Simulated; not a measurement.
# C7H14: the cost of one run

The runs use an electronic-structure code, Gaussian basis; the settings change from run to run.

## (1) The relaxed structure

The structure was relaxed beforehand with PBE0-D4 in a triple-zeta def2 set.

SMILES `C=C(C)C(C)(C)C`, 21 atoms, charge 0, spin multiplicity 1.

Atoms are counted from 1 here; the program's logs count them from 0.

Bond lengths: C1–C2 1.330 Å, C1–H8 1.085 Å, C1–H9 1.082 Å, C2–C3 1.501 Å, C2–C4 1.522 Å, C3–H10 1.093 Å, C3–H11 1.093 Å, C3–H12 1.090 Å, C4–C5 1.533 Å, C4–C6 1.524 Å, C4–C7 1.533 Å, C5–H13 1.092 Å, C5–H14 1.093 Å, C5–H15 1.093 Å, C6–H16 1.093 Å, C6–H17 1.093 Å, C6–H18 1.093 Å, C7–H19 1.093 Å and more. Angles: C2–C1–H8 120.6°, C2–C1–H9 122.9°, H8–C1–H9 116.5°, C1–C2–C3 119.7°, C1–C2–C4 123.1°, C3–C2–C4 117.3°, C2–C3–H10 111.8°, C2–C3–H11 111.7°, C2–C3–H12 110.6°, H10–C3–H11 106.8°, H10–C3–H12 107.9°, H11–C3–H12 107.8°, C2–C4–C5 109.6°, C2–C4–C6 112.1°, C2–C4–C7 109.6°, C5–C4–C6 108.2°, C5–C4–C7 109.0°, C6–C4–C7 108.2° and more.

## (2) wB97M-V/def2-mTZVPP

Options: finite nuclei, the search for lower states set to full.

The input, in.yaml:

```yaml
crystal:
  periodic: [false, false, false]
  atoms:
    - {symbol: C, position_ang: [-0.093295, -1.919862, 0.922699]}
    - {symbol: C, position_ang: [0.367902, -0.942625, 0.146642]}
    - {symbol: C, position_ang: [1.607145, -1.165014, -0.669809]}
    - {symbol: C, position_ang: [-0.304768, 0.418762, 0.037408]}
    - {symbol: C, position_ang: [-0.741952, 0.660733, -1.411992]}
    - {symbol: C, position_ang: [-1.535900, 0.524684, 0.930079]}
    - {symbol: C, position_ang: [0.682946, 1.516125, 0.449848]}
    - {symbol: H, position_ang: [0.416843, -2.875976, 0.968735]}
    - {symbol: H, position_ang: [-0.979604, -1.815573, 1.534335]}
    - {symbol: H, position_ang: [1.419524, -1.027400, -1.738143]}
    - {symbol: H, position_ang: [2.402355, -0.466318, -0.395759]}
    - {symbol: H, position_ang: [1.986740, -2.176761, -0.524454]}
    - {symbol: H, position_ang: [0.107772, 0.683862, -2.096811]}
    - {symbol: H, position_ang: [-1.430005, -0.119361, -1.747278]}
    - {symbol: H, position_ang: [-1.254548, 1.623194, -1.491733]}
    - {symbol: H, position_ang: [-1.984045, 1.515501, 0.822125]}
    - {symbol: H, position_ang: [-1.281757, 0.386138, 1.983614]}
    - {symbol: H, position_ang: [-2.293384, -0.214791, 0.659832]}
    - {symbol: H, position_ang: [1.038441, 1.357973, 1.471203]}
    - {symbol: H, position_ang: [1.550604, 1.554053, -0.211426]}
    - {symbol: H, position_ang: [0.194485, 2.493355, 0.407887]}
basis:
  gaussian: {orbitals: def2-mTZVPP, nuclear_model: gaussian}
hamiltonian: {xc: {name: wB97M-V}}
scf: {lower_state_search: full}
output: {forces: true}
```

Started as:

```
$ dft run in.yaml --threads 2 --pin off --events-out ev --progress --plain --max-ram 32768MiB --backend cpu
```

What time and memory should one allow on 2 threads of AMD EPYC 7R13, shared host?

About 18 s, with a peak of 0.87 GiB.
